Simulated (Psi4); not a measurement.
# [BF4]− (SMILES F[B-](F)(F)F): TPSS/aug-cc-pVDZ

What is the vertical ionisation energy of [BF4]− at TPSS/aug-cc-pVDZ? 

The calculation is run with Psi4 1.11.

5 further runs of the same task are left out: 4 that didn't finish, 1 set aside as unsound or not needed. Runs told in other sessions of the task aren't counted.

## Step 1: The system as given

The species is [BF4]− (5 atoms), meant as a singlet with charge -1. As SMILES, `F[B-](F)(F)F`. The shape is that of a PBE0-D4/def2-TZVPD optimisation.

Bond lengths: F1–B2 1.406 Å, B2–F3 1.406 Å, B2–F4 1.406 Å, B2–F5 1.406 Å. Angles: F1–B2–F3 109.5°, F1–B2–F4 109.5°, F1–B2–F5 109.5°, F3–B2–F4 109.5°, F3–B2–F5 109.5°, F4–B2–F5 109.5°.

## Step 2: Energy and forces at TPSS/aug-cc-pVDZ

bf4.dat

```
memory 2200 mb

molecule mol {
  -1 1
  F     -0.057100    -0.040200     1.404000
  B      0.000000     0.000000     0.000100
  F      0.948900    -0.931000    -0.457200
  F     -1.262500    -0.319100    -0.529700
  F      0.370700     1.290300    -0.417200
  symmetry c1
}

set {
  reference            rks
  puream               true
  e_convergence        1e-09
  d_convergence        1e-08
  scf_type             pk
  dft_radial_points    99
  dft_spherical_points 590
}

energy_value, wavefunction = gradient('tpss/aug-cc-pVDZ', return_wfn=True)
oeprop(wavefunction, 'QUADRUPOLE', 'MULLIKEN_CHARGES', 'LOWDIN_CHARGES')
print_variables()
```

Started as:

```
psi4 bf4.dat bf4.out -n 1
```

bf4.out, cut to the lines that bear on the results:

```text
[...]
  Running in c1 symmetry.
[...]
  Nuclear repulsion =  179.786669064899513
[...]
  Multiplicity = 1
[...]
  Nalpha       = 21
  Nbeta        = 21
[...]
    Number of basis functions: 115
[...]
   @RKS iter   1:  -424.37429610922101   -5.37121e-01   7.13396e-03 ADIIS/DIIS
[...]
   @RKS iter   9:  -424.61095020229305   -2.16573e-11   1.35376e-09 DIIS
[...]
    Orbital Energies [Eh]
    ---------------------
    Doubly Occupied:
       1A    -24.191864     2A    -24.191818     3A    -24.191803
       4A    -24.191801     5A     -6.500162     6A     -0.924628
       7A     -0.871419     8A     -0.871355     9A     -0.871347
      10A     -0.299514    11A     -0.242103    12A     -0.242078
      13A     -0.242075    14A     -0.154187    15A     -0.154185
      16A     -0.135949    17A     -0.135938    18A     -0.135937
      19A     -0.101075    20A     -0.101075    21A     -0.101054
[...]
  @RKS Final Energy:  -424.61095020229305
   => Energetics <=
    Nuclear Repulsion Energy =            179.7866690648995132
    One-Electron Energy =                -959.4490020837930615
    Two-Electron Energy =                 401.3600223375667611
    DFT Exchange-Correlation Energy =     -46.3086395209662101
    Empirical Dispersion Energy =           0.0000000000000000
    VV10 Nonlocal Energy =                  0.0000000000000000
    Total Energy =                       -424.6109502022930542
[...]
  -Total Gradient:
     Atom            X                  Y                   Z
    ------   -----------------  -----------------  -----------------
       1        0.000755663585     0.000524108980    -0.018422301920
       2        0.000006432601    -0.000012068793     0.000104062726
       3       -0.012440274091     0.012230617351     0.006010189519
       4        0.016546128529     0.004195441064     0.006929325033
       5       -0.004856221772    -0.016904568844     0.005456885186
[...]
 Multipole Moments:
 ------------------------------------------------------------------------------------
     Multipole            Electronic (a.u.)      Nuclear  (a.u.)        Total (a.u.)
 ------------------------------------------------------------------------------------
 L = 1.  Multiply by 2.5417464519 to convert [e a0] to [Debye]
 Dipole X            :          0.0000226           -0.0000000            0.0000226
 Dipole Y            :         -0.0000494            0.0000000           -0.0000494
 Dipole Z            :          0.0005487           -0.0000444            0.0005043
 Magnitude           :                                                    0.0005072
 L = 2.  Multiply by 1.3450342976 to convert [e a0^2] to [Debye ang]
 Quadrupole XX       :       -108.5695026           84.6876854          -23.8818171
 Quadrupole XY       :         -0.0016630            0.0015260           -0.0001370
[...]
  Mulliken Charges: (a.u.)
   Center  Symbol    Alpha    Beta     Spin     Total
       1     F     4.76755  4.76755  0.00000 -0.53509
       2     B     1.92950  1.92950  0.00000  1.14100
       3     F     4.76764  4.76764  0.00000 -0.53527
       4     F     4.76766  4.76766  0.00000 -0.53532
       5     F     4.76766  4.76766  0.00000 -0.53532
   Total alpha = 21.00000, Total beta = 21.00000, Total charge = -1.00000
  Lowdin Charges: (a.u.)
   Center  Symbol    Alpha    Beta     Spin     Total
       1     F     4.53574  4.53574  0.00000 -0.07147
[...]
```

It took 78 s on 1 thread of Intel Xeon Platinum 8259CL at 2.50GHz (Skylake/Cascade Lake), shared host; peak memory 0.79 GiB.

## Step 3: Doublet neutral BF4

job.json

```json
{
 "schema_name": "qcschema_input",
 "schema_version": 1,
 "molecule": {
  "schema_name": "qcschema_molecule",
  "schema_version": 2,
  "symbols": ["F", "B", "F", "F", "F"],
  "geometry": [-0.10790336, -0.07596699, 2.65317548, 0.0, 0.0, 0.00018897, 1.79316112, -1.75933502, -0.86398278, -2.38577923, -0.60301161, -1.00098793, 0.70052147, 2.43831362, -0.78839374],
  "molecular_charge": 0,
  "molecular_multiplicity": 2,
  "fix_symmetry": "c1"
 },
 "driver": "gradient",
 "model": {
  "method": "tpss",
  "basis": "aug-cc-pVDZ"
 },
 "keywords": {
  "reference": "uks",
  "puream": true,
  "e_convergence": 1e-09,
  "d_convergence": 1e-08,
  "scf_type": "pk",
  "dft_radial_points": 99,
  "dft_spherical_points": 590,
  "maxiter": 100,
  "scf_properties": ["WIBERG_LOWDIN_INDICES", "MULLIKEN_CHARGES", "LOWDIN_CHARGES"]
 }
}
```

Started as:

```
psi4 --qcschema job.json -n 1 --memory 2200MB
```

stdout, cut to the lines that bear on the results:

```text
[...]
  Running in c1 symmetry.
[...]
  Nuclear repulsion =  179.786669173934229
[...]
  Multiplicity = 2
[...]
  Nalpha       = 21
  Nbeta        = 20
[...]
    Number of basis functions: 115
[...]
   @UKS iter   1:  -424.27008618588826   -4.32911e-01   4.65766e-03 ADIIS/DIIS
[...]
   @UKS iter  33:  -424.37376991263886   -9.43601e-12   5.67990e-09 DIIS
[...]
   @S^2 Observed:                7.521246271E-01
[...]
  @UKS Final Energy:  -424.37376991263886
   => Energetics <=
    Nuclear Repulsion Energy =            179.7866691739342286
    One-Electron Energy =                -947.2491348586034974
    Two-Electron Energy =                 388.9760639752232692
    DFT Exchange-Correlation Energy =     -45.8873682031928851
    Empirical Dispersion Energy =           0.0000000000000000
    VV10 Nonlocal Energy =                  0.0000000000000000
    Total Energy =                       -424.3737699126388634
  UHF NO Occupations:
  HONO-2 :   19  A 1.9996578
  HONO-1 :   20  A 1.9996575
[...]
 Multipole Moments:
 ------------------------------------------------------------------------------------
     Multipole            Electronic (a.u.)      Nuclear  (a.u.)        Total (a.u.)
 ------------------------------------------------------------------------------------
 L = 1.  Multiply by 2.5417464519 to convert [e a0] to [Debye]
 Dipole X            :          0.0000192           -0.0000000            0.0000192
 Dipole Y            :          0.0000529           -0.0000000            0.0000529
 Dipole Z            :          0.0000156           -0.0000444           -0.0000288
 Magnitude           :                                                    0.0000633
[...]
  -Total Gradient:
     Atom            X                  Y                   Z
    ------   -----------------  -----------------  -----------------
       1        0.001593709294     0.005158991305    -0.004884757313
       2        0.000007687918    -0.000004664725     0.000054710491
       3       -0.007156923124     0.000922313311    -0.000998199939
       4        0.006645576533    -0.002909802186    -0.000573236978
       5       -0.001077223808    -0.003133113244     0.006480118967
[...]
```

The result, in JSON:

```text
{
 "driver": "gradient",
 "model": {
  "method": "tpss",
  "basis": "aug-cc-pVDZ"
 },
 "success": true,
 "return_result": [0.0015937092935925518, 0.005158991305220928, -0.004884757312513477, 7.687917973338893e-06, -4.664724595635844e-06, 5.47104912426006e-05, -0.007156923123803588, 0.0009223133109084736, -0.0009981999386972779, 0.006645576532974651, -0.0029098021858043055, -0.0005732369777133872, -0.0010772238083749525, -0.003133113243898089, 0.006480118966526491],
 "properties": {
  "calcinfo_nbasis": 115,
  "calcinfo_nmo": 115,
  "calcinfo_nalpha": 21,
  "calcinfo_nbeta": 20,
  "calcinfo_natom": 5,
  "nuclear_repulsion_energy": 179.78666917393423,
  "return_energy": -424.37376991263886,
  "return_gradient": [0.0015937092935925518, 0.005158991305220928, -0.004884757312513477, 7.687917973338893e-06, -4.664724595635844e-06, 5.47104912426006e-05, -0.007156923123803588, 0.0009223133109084736, -0.0009981999386972779, 0.006645576532974651, -0.0029098021858043055, -0.0005732369777133872, -0.0010772238083749525, -0.003133113243898089, 0.006480118966526491],
  "scf_one_electron_energy": -947.2491348586035,
  "scf_two_electron_energy": 388.97606397522327,
  "scf_xc_energy": -45.887368203192885,
  "scf_dipole_moment": [1.920405215638521e-05, 5.292493507871865e-05, -2.883644004789132e-05],
  "scf_total_energy": -424.37376991263886,
  "scf_total_gradient": [0.0015937092935925518, 0.005158991305220928, -0.004884757312513477, 7.687917973338893e-06, -4.664724595635844e-06, 5.47104912426006e-05, -0.007156923123803588, 0.0009223133109084736, -0.0009981999386972779, 0.006645576532974651, -0.0029098021858043055, -0.0005732369777133872, -0.0010772238083749525, -0.003133113243898089, 0.006480118966526491],
  "scf_iterations": 33
 }
}
```

Wall time 4.8 min (1 thread of Intel Xeon Platinum 8259CL at 2.50GHz (Skylake/Cascade Lake), shared host); peak memory 0.78 GiB.

## Step 4: What came out

At TPSS/aug-cc-pVDZ:

| quantity | value |
| --- | --- |
| singlet [BF4]−: total energy | -424.61095 Eh |
| singlet [BF4]−: HOMO energy | -2.75 eV |
| singlet [BF4]−: LUMO energy | 4.13 eV |
| singlet [BF4]−: HOMO–LUMO gap (to an unbound level, set by the basis) | 6.88 eV |
| singlet [BF4]−: largest force on an atom | 0.949 eV/Å |
| doublet neutral BF4: total energy | -424.37377 Eh |
| doublet neutral BF4: dipole moment | 0.00 D |
| doublet neutral BF4: HOMO energy (highest over α and β) | -10.43 eV |
| doublet neutral BF4: LUMO energy (lowest over α and β) | -10.23 eV |
| doublet neutral BF4: ⟨S²⟩ | 0.752 |
| doublet neutral BF4: largest force on an atom | 0.375 eV/Å |
| vertical detachment energy (to the doublet neutral) | 6.454 eV |

In words: The vertical ionisation energy comes to 6.45 eV (623 kJ/mol). The largest force (singlet [BF4]−) is 0.95 eV/Å: the shape isn't a stationary point for this species at this level. The negative HOMO energy of the first species, 2.75 eV, lies 3.70 eV below that difference. Mulliken charges (doublet neutral BF4) run from -0.27 on F4 to +1.09 on B2; in a basis this large or diffuse they mean little.
